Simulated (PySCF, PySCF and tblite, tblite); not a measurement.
**C5H12O2: conformers and averaged spectra**

Which conformers does C5H12O2 (`COC[C@H](C)OC`) populate, and what do their averaged NMR parameters look like?

Programs: PySCF 2.14.0 with density-fitted response routines of our own, and tblite 0.8.0. All values are computed, except where a source is named. Atoms count from 0 throughout.

### Step 1. The starting structure

19 atoms, charge 0, multiplicity 1; geometry from: MMFF94s geometry.

Bonds of the start (Å): C0–H7 1.10, C0–H8 1.09, C0–H9 1.09, C0–O1 1.44, C2–C3 1.55, C2–H10 1.09, C2–H11 1.09, C3–C4 1.52, C3–H12 1.08, C3–O5 1.45, C4–H13 1.09, C4–H14 1.09, C4–H15 1.09, C6–H16 1.10, C6–H17 1.09, C6–H18 1.10, O1–C2 1.43, O5–C6 1.42.

### Step 2. GFN2-xTB relaxation, conformer 1

What the job is given:

```
{"job": {"xc": "GFN2-xTB", "basis": "xTB", "kind": "relax"}, "charge": 0, "multiplicity": 1}
C      2.570300    -0.819700    -0.334800
O      1.175200    -0.590700    -0.594800
C      0.663800     0.444600     0.249900
C     -0.851800     0.627400    -0.030800
C     -1.318100     1.987800     0.469500
O     -1.651300    -0.343100     0.687700
C     -1.505900    -1.666800     0.197300
H      2.722800    -1.127100     0.706700
H      2.913100    -1.617500    -0.995500
H      3.135400     0.087200    -0.539600
H      0.821600     0.187800     1.296600
H      1.187400     1.369800     0.007000
H     -1.070000     0.531400    -1.084400
H     -2.389200     2.107200     0.293100
H     -1.153500     2.110900     1.541200
H     -0.797600     2.797900    -0.048400
H     -0.547000    -2.091700     0.512400
H     -1.615000    -1.710700    -0.887200
H     -2.299700    -2.275300     0.651500
```

The run is started by

```sh
OMP_NUM_THREADS=1 python ens_run.py task.json out
```

The driver reads the study from task.json and runs its stages one after another.

The log of the run:

```text
step      E/eV     max force
  0    -678.54660    1.523
  1    -678.60958    0.257
  2    -678.61688    0.239
  3    -678.62445    0.181
  4    -678.63056    0.195
  5    -678.63418    0.135
  6    -678.63621    0.116
  7    -678.63772    0.095
  8    -678.63896    0.077
  9    -678.63983    0.075
 10    -678.64039    0.077
 11    -678.64086    0.072
 12    -678.64136    0.059
 13    -678.64184    0.043
 14    -678.64218    0.033
 15    -678.64218    0.033
 16    -678.64230    0.028
 17    -678.64253    0.020
 18    -678.64260    0.021
 19    -678.64281    0.026
 20    -678.64295    0.036
 21    -678.64317    0.046
 22    -678.64341    0.046
 23    -678.64371    0.040
 24    -678.64397    0.036
 25    -678.64420    0.035
 26    -678.64441    0.035
 27    -678.64463    0.039
 28    -678.64488    0.038
 29    -678.64514    0.035
 30    -678.64539    0.040
 31    -678.64561    0.036
 32    -678.64578    0.027
 33    -678.64592    0.027
 34    -678.64603    0.023
 35    -678.64615    0.026
 36    -678.64629    0.030
 37    -678.64643    0.027
 38    -678.64655    0.020
 39    -678.64664    0.018
 40    -678.64672    0.025
 41    -678.64681    0.026
 42    -678.64693    0.034
 43    -678.64711    0.042
 44    -678.64732    0.037
 45    -678.64752    0.026
 46    -678.64767    0.027
 47    -678.64781    0.028
 48    -678.64796    0.033
 49    -678.64811    0.028
 50    -678.64821    0.020
 51    -678.64828    0.020
 52    -678.64836    0.026
 53    -678.64847    0.029
 54    -678.64860    0.024
 55    -678.64871    0.020
 56    -678.64881    0.022
 57    -678.64892    0.028
 58    -678.64908    0.030
 59    -678.64922    0.022
 60    -678.64931    0.019
 61    -678.64936    0.018
 62    -678.64940    0.016
 63    -678.64946    0.020
 64    -678.64950    0.020
 65    -678.64954    0.016
 66    -678.64957    0.016
 67    -678.64961    0.017
 68    -678.64966    0.017
 69    -678.64971    0.015
 70    -678.64974    0.015
 71    -678.64977    0.015
 72    -678.64979    0.013
 73    -678.64981    0.007
 74    -678.64982    0.007
 75    -678.64983    0.008
 76    -678.64984    0.008
 77    -678.64985    0.007
 78    -678.64986    0.005
 79    -678.64987    0.006
 80    -678.64988    0.008
 81    -678.64989    0.009
 82    -678.64991    0.011
 83    -678.64992    0.012
 84    -678.64992    0.011
 85    -678.64993    0.009
 86    -678.64994    0.009
 87    -678.64995    0.011
 88    -678.64996    0.011
 89    -678.64997    0.009
 90    -678.64997    0.008
 91    -678.64998    0.007
 92    -678.64999    0.004
 93    -678.64999    0.004
```

Wall time 0.45 s (1 thread of Intel Xeon Platinum 8488C, shared host).

Gain 0.103 eV; displacement 0.12 Å root mean square.

**GFN2-xTB relaxation, conformer 2**

What the job is given:

```
{"job": {"xc": "GFN2-xTB", "basis": "xTB", "kind": "relax"}, "charge": 0, "multiplicity": 1}
C      2.871100     0.407300     0.448100
O      1.624200     0.658500    -0.223900
C      0.573500    -0.109100     0.363700
C     -0.760300     0.226400    -0.357600
C     -1.153800     1.675600    -0.116400
O     -1.832200    -0.588400     0.163800
C     -1.900700    -1.865900    -0.448500
H      2.802800     0.709400     1.505000
H      3.143400    -0.648900     0.370400
H      3.633400     1.010100    -0.029400
H      0.791900    -1.173900     0.262700
H      0.475400     0.111400     1.433700
H     -0.660800     0.068600    -1.421200
H     -2.107500     1.890000    -0.611300
H     -1.290700     1.895400     0.945200
H     -0.405300     2.366600    -0.512600
H     -2.071600    -1.767100    -1.517800
H     -2.748900    -2.412100    -0.008400
H     -0.993700    -2.444800    -0.253000
```

The log of the run:

```text
step      E/eV     max force
  0    -678.54499    1.230
  1    -678.59684    0.265
  2    -678.60418    0.256
  3    -678.61300    0.248
  4    -678.61943    0.272
  5    -678.62420    0.155
  6    -678.62654    0.089
  7    -678.62770    0.082
  8    -678.62839    0.069
  9    -678.62892    0.050
 10    -678.62934    0.047
 11    -678.62974    0.053
 12    -678.63016    0.056
 13    -678.63056    0.045
 14    -678.63087    0.043
 15    -678.63112    0.040
 16    -678.63112    0.040
 17    -678.63125    0.031
 18    -678.63160    0.031
 19    -678.63171    0.037
 20    -678.63200    0.040
 21    -678.63220    0.034
 22    -678.63240    0.029
 23    -678.63256    0.029
 24    -678.63273    0.032
 25    -678.63295    0.047
 26    -678.63327    0.049
 27    -678.63363    0.051
 28    -678.63394    0.037
 29    -678.63420    0.037
 30    -678.63448    0.045
 31    -678.63480    0.047
 32    -678.63506    0.038
 33    -678.63522    0.025
 34    -678.63532    0.025
 35    -678.63541    0.026
 36    -678.63551    0.031
 37    -678.63559    0.023
 38    -678.63566    0.020
 39    -678.63573    0.021
 40    -678.63584    0.031
 41    -678.63600    0.034
 42    -678.63617    0.028
 43    -678.63634    0.026
 44    -678.63650    0.027
 45    -678.63663    0.029
 46    -678.63670    0.018
 47    -678.63674    0.011
 48    -678.63676    0.013
 49    -678.63679    0.018
 50    -678.63683    0.019
 51    -678.63687    0.012
 52    -678.63691    0.012
 53    -678.63694    0.016
 54    -678.63699    0.022
 55    -678.63703    0.020
 56    -678.63707    0.011
 57    -678.63710    0.010
 58    -678.63711    0.010
 59    -678.63713    0.011
 60    -678.63715    0.010
 61    -678.63717    0.009
 62    -678.63719    0.009
 63    -678.63720    0.009
 64    -678.63722    0.009
 65    -678.63723    0.010
 66    -678.63725    0.010
 67    -678.63727    0.009
 68    -678.63728    0.007
 69    -678.63729    0.006
 70    -678.63730    0.008
 71    -678.63731    0.009
 72    -678.63733    0.011
 73    -678.63734    0.012
 74    -678.63737    0.012
 75    -678.63740    0.017
 76    -678.63744    0.021
 77    -678.63749    0.018
 78    -678.63753    0.013
 79    -678.63756    0.013
 80    -678.63758    0.014
 81    -678.63760    0.010
 82    -678.63762    0.007
 83    -678.63762    0.006
 84    -678.63763    0.006
 85    -678.63763    0.007
 86    -678.63764    0.006
 87    -678.63764    0.005
 88    -678.63765    0.005
 89    -678.63765    0.006
 90    -678.63766    0.006
 91    -678.63766    0.006
 92    -678.63767    0.005
 93    -678.63768    0.006
 94    -678.63768    0.007
 95    -678.63769    0.005
 96    -678.63769    0.005
 97    -678.63770    0.005
 98    -678.63770    0.004
```

Run time: 0.44 s. Hardware: 1 thread of Intel Xeon Platinum 8488C, shared host.

The energy fell by 0.093 eV, and the atoms moved 0.10 Å (root mean square).

### Step 3. GFN2-xTB relaxation, conformer 3

What the job is given:

```
{"job": {"xc": "GFN2-xTB", "basis": "xTB", "kind": "relax"}, "charge": 0, "multiplicity": 1}
C      3.116200    -0.512500     0.118000
O      1.744900    -0.508100     0.529600
C      0.922500     0.174300    -0.386800
C     -0.547700     0.161800     0.076800
C     -1.086200    -1.277800     0.122600
O     -1.315500     0.961100    -0.824000
C     -2.550000     1.400200    -0.283900
H      3.217900    -1.014700    -0.839500
H      3.489200     0.511900     0.047300
H      3.695600    -1.048300     0.868700
H      1.246200     1.216500    -0.484000
H      0.990900    -0.285500    -1.381400
H     -0.595500     0.578800     1.107100
H     -2.103400    -1.305800     0.500800
H     -1.122300    -1.690800    -0.892600
H     -0.473800    -1.923300     0.760000
H     -3.024700     2.062900    -1.005600
H     -2.393500     1.953400     0.645300
H     -3.220600     0.555200    -0.094600
```

The log of the run:

```text
step      E/eV     max force
  0    -678.57184    0.817
  1    -678.59435    0.318
  2    -678.60485    0.257
  3    -678.61234    0.244
  4    -678.61875    0.196
  5    -678.62327    0.185
  6    -678.62698    0.133
  7    -678.62945    0.139
  8    -678.63118    0.104
  9    -678.63250    0.102
 10    -678.63358    0.076
 11    -678.63445    0.083
 12    -678.63519    0.081
 13    -678.63576    0.061
 14    -678.63612    0.046
 15    -678.63636    0.044
 16    -678.63656    0.044
 17    -678.63674    0.035
 18    -678.63674    0.035
 19    -678.63684    0.025
 20    -678.63701    0.028
 21    -678.63708    0.034
 22    -678.63731    0.040
 23    -678.63749    0.032
 24    -678.63766    0.027
 25    -678.63778    0.022
 26    -678.63792    0.029
 27    -678.63806    0.027
 28    -678.63820    0.027
 29    -678.63832    0.025
 30    -678.63843    0.026
 31    -678.63856    0.028
 32    -678.63869    0.028
 33    -678.63878    0.026
 34    -678.63887    0.024
 35    -678.63898    0.030
 36    -678.63911    0.032
 37    -678.63923    0.025
 38    -678.63931    0.018
 39    -678.63935    0.013
 40    -678.63939    0.014
 41    -678.63943    0.017
 42    -678.63948    0.017
 43    -678.63953    0.019
 44    -678.63960    0.020
 45    -678.63969    0.022
 46    -678.63978    0.026
 47    -678.63987    0.024
 48    -678.63992    0.014
 49    -678.63995    0.012
 50    -678.63998    0.011
 51    -678.64001    0.013
 52    -678.64005    0.016
 53    -678.64009    0.016
 54    -678.64013    0.016
 55    -678.64017    0.016
 56    -678.64023    0.018
 57    -678.64031    0.020
 58    -678.64040    0.019
 59    -678.64049    0.018
 60    -678.64057    0.018
 61    -678.64066    0.023
 62    -678.64075    0.025
 63    -678.64083    0.022
 64    -678.64089    0.018
 65    -678.64095    0.021
 66    -678.64101    0.021
 67    -678.64108    0.018
 68    -678.64114    0.014
 69    -678.64118    0.011
 70    -678.64119    0.009
 71    -678.64121    0.010
 72    -678.64122    0.007
 73    -678.64122    0.007
 74    -678.64123    0.006
 75    -678.64123    0.005
 76    -678.64124    0.006
 77    -678.64124    0.009
 78    -678.64125    0.009
 79    -678.64126    0.009
 80    -678.64127    0.008
 81    -678.64128    0.010
 82    -678.64130    0.012
 83    -678.64132    0.015
 84    -678.64134    0.015
 85    -678.64137    0.015
 86    -678.64139    0.013
 87    -678.64142    0.011
 88    -678.64144    0.009
 89    -678.64145    0.008
 90    -678.64146    0.008
 91    -678.64147    0.008
 92    -678.64147    0.007
 93    -678.64148    0.006
 94    -678.64149    0.004
 95    -678.64149    0.003
```

Run time: 0.42 s. Hardware: 1 thread of Intel Xeon Platinum 8488C, shared host.

Relaxing gained 0.070 eV and moved the atoms by 0.10 Å on average (rms).

**GFN2-xTB relaxation, conformer 4**

What the job is given:

```
{"job": {"xc": "GFN2-xTB", "basis": "xTB", "kind": "relax"}, "charge": 0, "multiplicity": 1}
C      2.734200     0.359100    -0.266700
O      1.761000    -0.122900    -1.202200
C      0.507700     0.518900    -1.074800
C     -0.371200    -0.033000     0.052400
C     -0.672300    -1.522600    -0.164100
O     -1.584600     0.729300     0.097300
C     -2.307900     0.589500     1.307600
H      2.891700     1.439700    -0.403400
H      2.421800     0.155500     0.764100
H      3.667100    -0.156800    -0.444300
H      0.628000     1.604600    -0.970000
H     -0.028200     0.380700    -2.030500
H      0.159400     0.073200     1.021000
H      0.251700    -2.106000    -0.284000
H     -1.238200    -1.936700     0.666800
H     -1.288100    -1.655800    -1.056000
H     -2.706500    -0.422800     1.414900
H     -3.152800     1.277000     1.285200
H     -1.682500     0.838300     2.179000
```

The log of the run:

```text
step      E/eV     max force
  0    -678.56589    0.744
  1    -678.59362    0.284
  2    -678.60485    0.275
  3    -678.61571    0.248
  4    -678.62359    0.196
  5    -678.62852    0.153
  6    -678.63137    0.124
  7    -678.63310    0.087
  8    -678.63424    0.077
  9    -678.63517    0.082
 10    -678.63599    0.069
 11    -678.63676    0.081
 12    -678.63747    0.086
 13    -678.63812    0.070
 14    -678.63866    0.057
 15    -678.63913    0.058
 16    -678.63955    0.056
 17    -678.63994    0.044
 18    -678.64029    0.040
 19    -678.64029    0.040
 20    -678.64044    0.031
 21    -678.64075    0.033
 22    -678.64087    0.033
 23    -678.64108    0.032
 24    -678.64121    0.037
 25    -678.64135    0.036
 26    -678.64148    0.033
 27    -678.64164    0.030
 28    -678.64180    0.031
 29    -678.64195    0.028
 30    -678.64211    0.034
 31    -678.64231    0.036
 32    -678.64258    0.041
 33    -678.64286    0.047
 34    -678.64311    0.042
 35    -678.64335    0.043
 36    -678.64360    0.044
 37    -678.64386    0.039
 38    -678.64412    0.032
 39    -678.64434    0.034
 40    -678.64450    0.030
 41    -678.64460    0.020
 42    -678.64468    0.018
 43    -678.64474    0.018
 44    -678.64480    0.022
 45    -678.64487    0.027
 46    -678.64495    0.023
 47    -678.64504    0.022
 48    -678.64512    0.026
 49    -678.64521    0.026
 50    -678.64530    0.025
 51    -678.64540    0.027
 52    -678.64552    0.032
 53    -678.64566    0.033
 54    -678.64582    0.030
 55    -678.64601    0.035
 56    -678.64621    0.030
 57    -678.64636    0.027
 58    -678.64646    0.024
 59    -678.64652    0.017
 60    -678.64656    0.014
 61    -678.64660    0.019
 62    -678.64663    0.018
 63    -678.64666    0.012
 64    -678.64669    0.014
 65    -678.64673    0.013
 66    -678.64678    0.014
 67    -678.64682    0.014
 68    -678.64686    0.012
 69    -678.64690    0.015
 70    -678.64693    0.012
 71    -678.64696    0.010
 72    -678.64697    0.008
 73    -678.64698    0.007
 74    -678.64699    0.006
 75    -678.64700    0.006
 76    -678.64700    0.007
 77    -678.64701    0.008
 78    -678.64702    0.010
 79    -678.64704    0.011
 80    -678.64707    0.014
 81    -678.64711    0.015
 82    -678.64714    0.014
 83    -678.64717    0.012
 84    -678.64720    0.013
 85    -678.64722    0.012
 86    -678.64726    0.011
 87    -678.64729    0.012
 88    -678.64731    0.013
 89    -678.64734    0.010
 90    -678.64736    0.011
 91    -678.64738    0.009
 92    -678.64739    0.009
 93    -678.64741    0.009
 94    -678.64742    0.008
 95    -678.64743    0.006
 96    -678.64744    0.006
 97    -678.64745    0.004
```

It took 0.44 s on 1 thread of Intel Xeon Platinum 8488C, shared host.

Gain 0.082 eV; displacement 0.12 Å root mean square.

### Step 4. GFN2-xTB relaxation, conformer 5

What the job is given:

```
{"job": {"xc": "GFN2-xTB", "basis": "xTB", "kind": "relax"}, "charge": 0, "multiplicity": 1}
C      2.421700     0.566200     0.251400
O      1.718100    -0.231000     1.189300
C      0.717300    -1.066200     0.616700
C     -0.530700    -0.257300     0.150400
C     -1.731700    -1.201400     0.035000
O     -0.253800     0.322600    -1.125000
C     -1.065100     1.452900    -1.418200
H      2.746900    -0.017500    -0.603800
H      1.793600     1.402600    -0.068600
H      3.294000     0.982600     0.747300
H      1.138300    -1.642800    -0.213200
H      0.417200    -1.771800     1.401700
H     -0.739800     0.526500     0.902000
H     -1.552800    -1.950900    -0.754200
H     -1.941500    -1.705200     0.973200
H     -2.634900    -0.648700    -0.246800
H     -0.930800     2.231100    -0.653500
H     -2.120300     1.161100    -1.483700
H     -0.755400     1.856700    -2.376000
```

The log of the run:

```text
step      E/eV     max force
  0    -678.56848    0.711
  1    -678.59704    0.305
  2    -678.60993    0.247
  3    -678.61950    0.191
  4    -678.62495    0.147
  5    -678.62808    0.157
  6    -678.63014    0.116
  7    -678.63131    0.077
  8    -678.63203    0.070
  9    -678.63258    0.063
 10    -678.63310    0.059
 11    -678.63366    0.063
 12    -678.63428    0.065
 13    -678.63492    0.055
 14    -678.63548    0.055
 15    -678.63592    0.049
 16    -678.63630    0.049
 17    -678.63664    0.047
 18    -678.63693    0.040
 19    -678.63715    0.034
 20    -678.63715    0.033
 21    -678.63726    0.025
 22    -678.63753    0.025
 23    -678.63761    0.027
 24    -678.63778    0.024
 25    -678.63791    0.025
 26    -678.63808    0.039
 27    -678.63823    0.037
 28    -678.63838    0.031
 29    -678.63851    0.031
 30    -678.63867    0.030
 31    -678.63885    0.044
 32    -678.63906    0.044
 33    -678.63929    0.037
 34    -678.63961    0.050
 35    -678.64004    0.057
 36    -678.64053    0.051
 37    -678.64097    0.046
 38    -678.64138    0.046
 39    -678.64182    0.063
 40    -678.64232    0.066
 41    -678.64268    0.042
 42    -678.64284    0.023
 43    -678.64291    0.019
 44    -678.64298    0.022
 45    -678.64308    0.026
 46    -678.64318    0.022
 47    -678.64326    0.021
 48    -678.64334    0.020
 49    -678.64342    0.021
 50    -678.64351    0.028
 51    -678.64358    0.021
 52    -678.64363    0.017
 53    -678.64367    0.018
 54    -678.64373    0.023
 55    -678.64381    0.032
 56    -678.64390    0.030
 57    -678.64396    0.021
 58    -678.64402    0.020
 59    -678.64407    0.017
 60    -678.64411    0.014
 61    -678.64415    0.013
 62    -678.64419    0.016
 63    -678.64423    0.018
 64    -678.64429    0.026
 65    -678.64436    0.024
 66    -678.64442    0.016
 67    -678.64446    0.017
 68    -678.64449    0.016
 69    -678.64452    0.014
 70    -678.64455    0.013
 71    -678.64458    0.012
 72    -678.64460    0.013
 73    -678.64462    0.013
 74    -678.64464    0.014
 75    -678.64466    0.014
 76    -678.64470    0.016
 77    -678.64474    0.015
 78    -678.64477    0.017
 79    -678.64482    0.017
 80    -678.64489    0.028
 81    -678.64499    0.031
 82    -678.64508    0.024
 83    -678.64514    0.013
 84    -678.64517    0.011
 85    -678.64519    0.009
 86    -678.64521    0.008
 87    -678.64522    0.008
 88    -678.64523    0.007
 89    -678.64523    0.005
 90    -678.64524    0.006
 91    -678.64525    0.005
 92    -678.64525    0.005
 93    -678.64526    0.004
```

It took 0.42 s on 1 thread of Intel Xeon Platinum 8488C, shared host.

The energy fell by 0.077 eV, and the atoms moved 0.14 Å (root mean square).

**GFN2-xTB relaxation, conformer 6**

What the job is given:

```
{"job": {"xc": "GFN2-xTB", "basis": "xTB", "kind": "relax"}, "charge": 0, "multiplicity": 1}
C     -2.269600    -0.230200    -0.940800
O     -1.920300     0.556900     0.181300
C     -0.528500     0.928000     0.198500
C      0.405000    -0.195000     0.628800
C      0.053000    -0.683900     2.051200
O      1.763600     0.241900     0.671700
C      2.392600     0.261000    -0.606400
H     -1.755600    -1.186100    -0.928800
H     -3.349300    -0.418800    -0.892400
H     -2.064700     0.310900    -1.862300
H     -0.262500     1.325700    -0.789800
H     -0.438700     1.770400     0.892000
H      0.315100    -1.062500    -0.025300
H      0.147600     0.132700     2.767200
H     -0.964900    -1.077100     2.093200
H      0.749000    -1.463000     2.375900
H      3.434400     0.566800    -0.466700
H      1.905400     0.969600    -1.269400
H      2.378600    -0.738000    -1.042800
```

The log of the run:

```text
step      E/eV     max force
  0    -678.54329    1.212
  1    -678.58921    0.245
  2    -678.59820    0.231
  3    -678.60753    0.280
  4    -678.61603    0.286
  5    -678.62030    0.163
  6    -678.62195    0.084
  7    -678.62277    0.082
  8    -678.62341    0.068
  9    -678.62383    0.048
 10    -678.62410    0.038
 11    -678.62410    0.038
 12    -678.62423    0.033
 13    -678.62463    0.029
 14    -678.62475    0.031
 15    -678.62512    0.038
 16    -678.62547    0.040
 17    -678.62594    0.046
 18    -678.62629    0.039
 19    -678.62658    0.035
 20    -678.62686    0.032
 21    -678.62718    0.034
 22    -678.62745    0.034
 23    -678.62765    0.028
 24    -678.62779    0.024
 25    -678.62789    0.024
 26    -678.62800    0.024
 27    -678.62811    0.026
 28    -678.62827    0.030
 29    -678.62850    0.037
 30    -678.62875    0.043
 31    -678.62896    0.033
 32    -678.62910    0.022
 33    -678.62920    0.024
 34    -678.62931    0.028
 35    -678.62942    0.024
 36    -678.62952    0.023
 37    -678.62960    0.023
 38    -678.62968    0.022
 39    -678.62976    0.025
 40    -678.62983    0.019
 41    -678.62987    0.014
 42    -678.62991    0.013
 43    -678.62996    0.023
 44    -678.63003    0.027
 45    -678.63010    0.023
 46    -678.63015    0.016
 47    -678.63019    0.016
 48    -678.63022    0.016
 49    -678.63025    0.015
 50    -678.63029    0.017
 51    -678.63033    0.016
 52    -678.63038    0.019
 53    -678.63044    0.018
 54    -678.63051    0.019
 55    -678.63056    0.016
 56    -678.63060    0.017
 57    -678.63065    0.019
 58    -678.63069    0.015
 59    -678.63073    0.015
 60    -678.63077    0.013
 61    -678.63079    0.010
 62    -678.63081    0.010
 63    -678.63082    0.009
 64    -678.63083    0.008
 65    -678.63084    0.009
 66    -678.63086    0.012
 67    -678.63088    0.010
 68    -678.63089    0.007
 69    -678.63090    0.004
 70    -678.63090    0.004
```

It took 0.32 s on 1 thread of Intel Xeon Platinum 8488C, shared host.

Relaxing gained 0.088 eV and moved the atoms by 0.08 Å on average (rms).

(Continued in part 2 of 4.)
